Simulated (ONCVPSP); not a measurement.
# An ONCV potential for phosphorus, from input to tests

Aim: build the potential from the settings below, then test how well it stands in for the atom: other configurations, scattering, ghost states and the plane-wave cutoff that it needs.

The numbers are computed with ONCVPSP 4.0.1 (PBE, scalar-relativistic, spin-unpolarised reference atom).

## (1) Starting point

Typed settings, in words:

* element: phosphorus (P, Z = 15)
* type: optimised norm-conserving Vanderbilt (ONCV)
* frozen core: [Ne]
* valence charge: 5
* reference configuration: 3s2 3p2.75 (charge +0.25)
* partial waves: 3s: rc 1.40 bohr, ncon 5, nbas 9, qcut 5.1 1/bohr, 2 projectors, debl 1.6 Ha; 3p: rc 1.60 bohr, ncon 4, nbas 9, qcut 5.6 1/bohr, 1 projector; d scattering state at 0.13 Ha: rc 1.30 bohr, ncon 5, nbas 9, qcut 8.6 1/bohr, 2 projectors, debl 0.9 Ha
* local potential: polynomial inside 1.30 bohr (lpopt 1, dvloc0 0 Ha)
* core correction: Teter function, fcfact 4, rcfact 1.45

An earlier all-electron run gives the scale for the radii.

All-electron outer shells of the reference configuration (PBE, scalar-relativistic, ld1.x):

| shell | level (eV) | outermost node (bohr) | outermost maximum (bohr) |
| --- | --- | --- | --- |
| 2s | -176.41 | 0.14 | 0.42 |
| 2p | -126.92 | – | 0.36 |
| 3s | -16.14 | 0.65 | 1.58 |
| 3p | -7.53 | 0.64 | 1.81 |

## (2) The generation run

The input, P.dat:

```
# ATOM AND REFERENCE CONFIGURATION
# atsym  z   nc   nv     iexc    psfile
  P 15.00    3    2        4      upf
#
#   n    l    f
    1    0    2.00
    2    0    2.00
    2    1    6.00
    3    0    2.00
    3    1    2.75
#
# PSEUDOPOTENTIAL AND OPTIMIZATION
# lmax
    2
#
#   l,   rc,      ep,       ncon, nbas, qcut
    0    1.40    0.00    5    9    5.10
    1    1.60    0.00    4    9    5.60
    2    1.30    0.13    5    9    8.60
#
# LOCAL POTENTIAL
# lloc, lpopt,  rc(5),   dvloc0
    4    1    1.30    0.00
#
# VANDERBILT-KLEINMAN-BYLANDER PROJECTORs
# l, nproj, debl
    0    2    1.60
    1    1    3.30
    2    2    0.90
#
# MODEL CORE CHARGE
# icmod, fcfact, rcfact
    3    4.00    1.45
#
# LOG DERIVATIVE ANALYSIS
# epsh1, epsh2, depsh
   -2.00    5.00    0.02
#
# OUTPUT GRID
# rlmax, drl
    6.00    0.01
#
# TEST CONFIGURATIONS
# ncnf
    4
# nvcnf
#   n    l    f
    2
    3    0    2.00
    3    1    3.00
#
    2
    3    0    2.00
    3    1    2.00
#
    2
    3    0    2.00
    3    1    1.00
#
    2
    3    0    0.00
    3    1    5.00
#
```

Started as:

```
$ oncvpsp.x < P.dat > P.out
```

The output, P.out (without the consistency checks and plot data):

```text
ONCVPSP  (Optimized Norm-Conservinng Vanderbilt PSeudopotential)
scalar-relativistic version 4.0.1

#   n    l    f        energy (Ha)
    1    0    2.00    -7.6682043E+01
    2    0    2.00    -6.4829828E+00
    2    1    6.00    -4.6640933E+00
    3    0    2.00    -5.9329146E-01
    3    1    2.75    -2.7680361E-01

Reference configufation results
  iterations    23
  all-electron total energy (Ha)   -3.41842336D+02

Begin loop to  construct optimized pseudo wave functions
and semi-local pseudopoentials for all angular momenta

   Wellstate for l =  0  n =  4
     eigenvalue =   1.0067
     asymptotic potential =   1.5067
     half-point radius =  2.8573

Calculating optimized projector #   1

 for l=   0

    Fraction of norm inside rc  0.263157
    Optimizing pswf for qcut=   5.10 a_B^-1,  ecut=  13.02 Ha
    Residual kinetic energy error=  7.21D-04 Ha

    Energy error per electron        Cutoff
         Ha          eV             Ha
         0.01000     0.27211        6.82
         0.00100     0.02721       10.97
         0.00010     0.00272      100.11
         0.00001     0.00027      118.98

Calculating optimized projector #   2

 for l=   0

    Fraction of norm inside rc  0.152526
    Optimizing pswf for qcut=   5.10 a_B^-1,  ecut=  13.02 Ha
    Residual kinetic energy error=  5.75D-03 Ha

    Energy error per electron        Cutoff
         Ha          eV             Ha
         0.01000     0.27211       11.45
         0.00100     0.02721       19.77
         0.00010     0.00272      128.72
         0.00001     0.00027      153.58

Calculating optimized projector #   1

 for l=   1

    Fraction of norm inside rc  0.245692
    Optimizing pswf for qcut=   5.60 a_B^-1,  ecut=  15.67 Ha
    Residual kinetic energy error=  5.85D-06 Ha

    Energy error per electron        Cutoff
         Ha          eV             Ha
         0.01000     0.27211        3.03
         0.00100     0.02721        5.20
         0.00010     0.00272       11.81
         0.00001     0.00027       14.95

   Wellstate for l =  2  n =  3
     eigenvalue =   0.1300
     asymptotic potential =   0.6300
     half-point radius =  6.1655

   Wellstate for l =  2  n =  4
     eigenvalue =   1.0300
     asymptotic potential =   1.5300
     half-point radius =  4.0265

Calculating optimized projector #   1

 for l=   2

    Fraction of norm inside rc  0.050894
    Optimizing pswf for qcut=   8.59 a_B^-1,  ecut=  36.91 Ha
    Residual kinetic energy error=  3.73D-05 Ha

    Energy error per electron        Cutoff
         Ha          eV             Ha
         0.01000     0.27211       12.13
         0.00100     0.02721       23.77
         0.00010     0.00272       32.93
         0.00001     0.00027       79.55

Calculating optimized projector #   2

 for l=   2

    Fraction of norm inside rc  0.131923
    Optimizing pswf for qcut=   8.59 a_B^-1,  ecut=  36.91 Ha
    Residual kinetic energy error=  1.86D-04 Ha

    Energy error per electron        Cutoff
         Ha          eV             Ha
         0.01000     0.27211       20.36
         0.00100     0.02721       30.80
         0.00010     0.00272       39.28
         0.00001     0.00027       72.34

Construct Vanderbilt / Kleinmman-Bylander projectors

B matrix Hermiticity error, ll=   0
   1   2    9.0210E-05

  Orthonormal projector coefficients -1.3492E+01  3.0245E+00

B matrix Hermiticity error, ll=   2
   1   2    1.2442E-05

  Orthonormal projector coefficients -8.4608E+00 -2.5010E+00

Model core correction analysis
  based on d2Exc/dn_idn_j

d2excae - all-electron derivatives

   -3.712111D-02   -3.014658D-02
   -3.014722D-02   -2.855672D-02

d2excps - pseudofunction derivatives with no core correction

   -3.953827D-02   -3.162700D-02
   -3.162910D-02   -2.935039D-02

rms 2nd derivative error    1.647738E-03

rmatch, rhocmatch    1.0471    1.1516

Teter function model core charge with specified parameters

d2excps - pseudofunction derivatives with core correction

   -3.557696D-02   -2.941312D-02
   -2.941439D-02   -2.819114D-02

rms 2nd derivative error    9.477672E-04

Pseudoatom total energy   -6.387392

Diagnostic tests using Vanderbilt-Kleinman-Bylander pseudopotentials
  1 or more projectors used as specified by nproj input data

   l    rcore       rmatch      e in        delta e   norm test  slope test

   0   1.4037327   1.4463531  -0.5932915  -0.0000020   1.0000432   1.0000186
run_diag: lschvkbbe ERROR   2   1   0  60  1.00670854E+00  8.56037690E-01
   0   1.4037327   1.4463531   1.0067085  -0.1506709   0.0512946   0.0605688

   1   1.6011794   1.6497947  -0.2768036   0.0000010   1.0000038   0.9999894

   2   1.3064977   1.3461658   0.1300000   0.0000183   1.0000677   1.0000677
   2   1.3064977   1.3461658   1.0300000   0.0000244   1.0000984   1.0000984

 Testing for bound ghosts
   n   l    E NL Schr. Eq   E Basis Diag.   E Cutoff

       0                       -4.993675    175.82  WARNING - GHOST(-)
   1   0       -0.593293       -0.577723    175.82

   2   1       -0.276803       -0.255773    117.22

 Testing for highly-localized positive-energy ghosts
       l    <radius>/rc     E Basis Diag.   E Cutoff

Test configuration 0

   n   l     f        eae           eps        diff
   1   0  2.0000  -76.68204307
   2   0  2.0000   -6.48298281
   2   1  6.0000   -4.66409331
   3   0  2.0000   -0.59329146   -0.59329345   -1.98D-06
   3   1  2.7500   -0.27680361   -0.27680265    9.58D-07

    Total energies and differences
      AE_ref= -3.41842336D+02  AE_tst= -3.41842336D+02  dif=  0.00D+00
      PS_ref= -6.38739187D+00  PS_tst= -6.38739187D+00  dif=  6.22D-15
      PSP excitation error= -6.22D-15

Test configuration 1

   n   l     f        eae           eps        diff
   1   0  2.0000  -76.59189075
   2   0  2.0000   -6.39406272
   2   1  6.0000   -4.57504848
   3   0  2.0000   -0.51336413   -0.51340972   -4.56D-05
   3   1  3.0000   -0.20237180   -0.20241091   -3.91D-05

    Total energies and differences
      AE_ref= -3.41842336D+02  AE_tst= -3.41902143D+02  dif= -5.98D-02
      PS_ref= -6.38739187D+00  PS_tst= -6.44720729D+00  dif= -5.98D-02
      PSP excitation error=  8.90D-06

Test configuration 2

   n   l     f        eae           eps        diff
   1   0  2.0000  -76.99054902
   2   0  2.0000   -6.78485345
   2   1  6.0000   -4.96658816
   3   0  2.0000   -0.85579034   -0.85557844    2.12D-04
   3   1  2.0000   -0.52239719   -0.52217237    2.25D-04

    Total energies and differences
      AE_ref= -3.41842336D+02  AE_tst= -3.41544589D+02  dif=  2.98D-01
      PS_ref= -6.38739187D+00  PS_tst= -6.08970330D+00  dif=  2.98D-01
      PSP excitation error=  5.86D-05

Test configuration 3

   n   l     f        eae           eps        diff
   1   0  2.0000  -77.48150135
   2   0  2.0000   -7.25895834
   2   1  6.0000   -5.44219278
   3   0  2.0000   -1.24787342   -1.24733304    5.40D-04
   3   1  1.0000   -0.89209700   -0.89150778    5.89D-04

    Total energies and differences
      AE_ref= -3.41842336D+02  AE_tst= -3.40840950D+02  dif=  1.00D+00
      PS_ref= -6.38739187D+00  PS_tst= -5.38644527D+00  dif=  1.00D+00
      PSP excitation error=  4.40D-04

Test configuration 4

   n   l     f        eae           eps        diff
   1   0  2.0000  -76.70440325
   2   0  2.0000   -6.50373138
   2   1  6.0000   -4.68380435
   3   1  5.0000   -0.24225487   -0.24224097    1.39D-05

    Total energies and differences
      AE_ref= -3.41842336D+02  AE_tst= -3.41270039D+02  dif=  5.72D-01
      PS_ref= -6.38739187D+00  PS_tst= -5.81472776D+00  dif=  5.73D-01
      PSP excitation error= -3.67D-04
```

Run time: 2.4 s. Hardware: 1 thread of Intel Xeon 6975P-C, shared host.

Partial waves on a coarse radial grid (AE all-electron, PS pseudo):

| r (bohr) | 3p AE | 3p PS | 3s AE | 3s PS |
| --- | --- | --- | --- | --- |
| 0.080 | -0.0991 | 0.0034 | 0.1686 | 0.0143 |
| 0.160 | -0.2264 | 0.0136 | -0.0706 | 0.0326 |
| 0.240 | -0.2949 | 0.0303 | -0.2789 | 0.0563 |
| 0.320 | -0.3000 | 0.0536 | -0.3716 | 0.0850 |
| 0.400 | -0.2578 | 0.0830 | -0.3619 | 0.1187 |
| 0.480 | -0.1852 | 0.1180 | -0.2821 | 0.1593 |
| 0.560 | -0.0959 | 0.1582 | -0.1623 | 0.2088 |
| 0.640 | 0.0001 | 0.2026 | -0.0247 | 0.2668 |
| 0.720 | 0.0964 | 0.2504 | 0.1153 | 0.3295 |
| 0.800 | 0.1886 | 0.3004 | 0.2482 | 0.3929 |
| 0.880 | 0.2741 | 0.3516 | 0.3685 | 0.4552 |
| 0.960 | 0.3515 | 0.4025 | 0.4733 | 0.5172 |
| 1.040 | 0.4202 | 0.4519 | 0.5619 | 0.5794 |
| 1.120 | 0.4804 | 0.4986 | 0.6347 | 0.6396 |
| 1.200 | 0.5322 | 0.5416 | 0.6925 | 0.6933 |
| 1.280 | 0.5759 | 0.5800 | 0.7364 | 0.7364 |
| 1.360 | 0.6118 | 0.6131 | 0.7675 | 0.7675 |
| 1.440 | 0.6402 | 0.6405 | 0.7871 | 0.7871 |
| 1.520 | 0.6619 | 0.6619 | 0.7968 | 0.7967 |
| 1.600 | 0.6774 | 0.6774 | 0.7978 | 0.7977 |
| 1.680 | 0.6874 | 0.6874 | 0.7915 | 0.7915 |
| 1.760 | 0.6925 | 0.6925 | 0.7792 | 0.7792 |
| 1.840 | 0.6933 | 0.6933 | 0.7620 | 0.7620 |
| 1.920 | 0.6903 | 0.6903 | 0.7409 | 0.7408 |
| 2.000 | 0.6841 | 0.6841 | 0.7167 | 0.7167 |
| 2.080 | 0.6752 | 0.6752 | 0.6903 | 0.6902 |

Densities times 4π (e/bohr³); a dash where the program caps the true core:

| r (bohr) | pseudo valence | true core | model core |
| --- | --- | --- | --- |
| 0.080 | 0.06909 | – | 4.566 |
| 0.240 | 0.1538 | – | 4.256 |
| 0.400 | 0.2944 | – | 3.694 |
| 0.560 | 0.4975 | – | 2.979 |
| 0.720 | 0.7515 | – | 2.226 |
| 0.880 | 0.974 | 3.819 | 1.533 |
| 1.040 | 1.14 | 1.213 | 0.967 |
| 1.200 | 1.228 | 0.3866 | 0.5533 |
| 1.360 | 1.196 | 0.1242 | 0.2831 |
| 1.520 | 1.071 | 0.04025 | 0.1268 |
| 1.680 | 0.9043 | 0.01312 | 0.04797 |
| 1.840 | 0.7334 | 0.004316 | 0.01437 |
| 2.000 | 0.5786 | 0.001428 | 0.002935 |

## (3) Transferability, from the output's test configurations

Excitation and ionisation energies from 3s2 3p2.75, with the error of the potential.

```tsv
valence configuration	charge	ΔE all-electron (eV)	error AE − PS (meV)
3s2 3p3	0	-1.627	+0.2
3s2 3p2	+1	8.102	+1.6
3s2 3p1	+2	27.249	+12
3s0 3p5	0	15.573	-10.0
```

## (4) Does it scatter like the atom?

Taken from the files of the generation run. The phase is arctan(r·R′/R) of the radial function R, unwrapped, with energies in Ha. A pole is an energy at which the radial function vanishes at the test radius. The pseudo phase is shifted by a multiple of π to meet the all-electron one at the reference energy. Levels narrower than the energy grid can be missing from the poles. The last column is the largest difference on the grid between −0.5 and +0.5 Ha.

| channel | radius (bohr) | reference (Ha) | poles AE | poles PS | window around the reference with phases within 0.05 rad (Ha) | largest difference near zero (rad) |
| --- | --- | --- | --- | --- | --- | --- |
| s | 1.42 | -0.59 | 3.59 | 3.60 | the whole range | 0.000 |
| p | 1.62 | -0.28 | 2.46 | 2.12 | below 2.4 | 0.006 |
| d | 1.32 | 0.13 | 4.11 | 4.11 | the whole range | 0.000 |

Phases (rad) along the scan:

| E (Ha) | p AE | p PS | s AE | s PS |
| --- | --- | --- | --- | --- |
| -1.98 | 0.989 | 0.974 | 0.690 | 0.692 |
| -1.62 | 0.857 | 0.842 | 0.463 | 0.464 |
| -1.26 | 0.644 | 0.630 | 0.143 | 0.143 |
| -0.90 | 0.288 | 0.278 | -0.244 | -0.243 |
| -0.54 | -0.222 | -0.224 | -0.601 | -0.601 |
| -0.18 | -0.700 | -0.700 | -0.869 | -0.869 |
| 0.18 | -1.011 | -1.015 | -1.053 | -1.053 |
| 0.54 | -1.199 | -1.207 | -1.180 | -1.180 |
| 0.90 | -1.319 | -1.332 | -1.272 | -1.272 |
| 1.26 | -1.402 | -1.421 | -1.341 | -1.341 |
| 1.62 | -1.465 | -1.490 | -1.395 | -1.395 |
| 1.98 | -1.515 | -1.550 | -1.438 | -1.438 |
| 2.34 | -1.557 | -1.605 | -1.475 | -1.474 |
| 2.70 | -1.596 | -1.664 | -1.506 | -1.506 |
| 3.06 | -1.634 | -1.734 | -1.534 | -1.534 |
| 3.42 | -1.673 | -1.832 | -1.560 | -1.559 |
| 3.78 | -1.715 | -2.001 | -1.583 | -1.582 |
| 4.14 | -1.766 | -2.384 | -1.607 | -1.605 |
| 4.50 | -1.832 | -3.289 | -1.629 | -1.627 |
| 4.86 | -1.927 | -4.021 | -1.653 | -1.649 |

## (5) Convergence and ghost test

Read off the output, the cutoffs (Ha) at which the residual kinetic energy of the hardest occupied pseudo-wave falls to 1 and 0.1 mHa per electron: 11 Ha and 100 Ha.

The program's own ghost test: GHOST(-) flagged for s at -135.9 eV; no localised positive-energy state flagged.

Cutoff (Ha) at which the first wave of each channel reaches a given error (Ha per electron):

| error | s | p | d |
| --- | --- | --- | --- |
| 1.0e-02 | 6.8 | 3.0 | 12.1 |
| 3.2e-03 | 8.6 | 3.8 | 18.3 |
| 1.0e-03 | 11.0 | 5.2 | 23.8 |
| 3.2e-04 | 57.8 | 9.7 | 28.8 |
| 1.0e-04 | 100.1 | 11.8 | 32.9 |
| 3.2e-05 | 111.2 | 13.4 | 38.3 |
| 1.0e-05 | 119.0 | 15.0 | 79.6 |

## (6) Results

```
                                                quantity                 value
  cutoffs for 1 and 0.1 mHa per electron, occupied waves      11 Ha and 100 Ha
                                            bound ghosts       s at -135.88 eV
                                          GHOST(+) flags    none at low energy
                            largest test error (AE − PS)  +12 meV, for 3s2 3p1
largest phase difference near zero energy, channels read             0.006 rad
 rms error of d²Exc/dn², without and with the model core     1.65 and 0.95 mHa
```

In words: A bound ghost (s) makes it unfit for use: electrons can fall into a state that the atom doesn't have. The worst unpolarised test, 3s2 3p1, is off by 12 meV on 27.2 eV; by total energies transferability rates as good. Atomic tests can pass in spite of a ghost, since they solve only for the levels asked. The potential is soft on the atom at that tolerance: the looser tolerance needs 11 Ha. The tighter tolerance needs 100 Ha, and converged work needs a cutoff nearer that. At the looser tolerance the 3s wave is the slowest; 3p needs 5 Ha. That counts occupied waves only; other projectors can need more. Near zero energy the phases of the channels with partial waves agree within 0.006 rad. These are tests on the free atom; a crystal test is still owed.
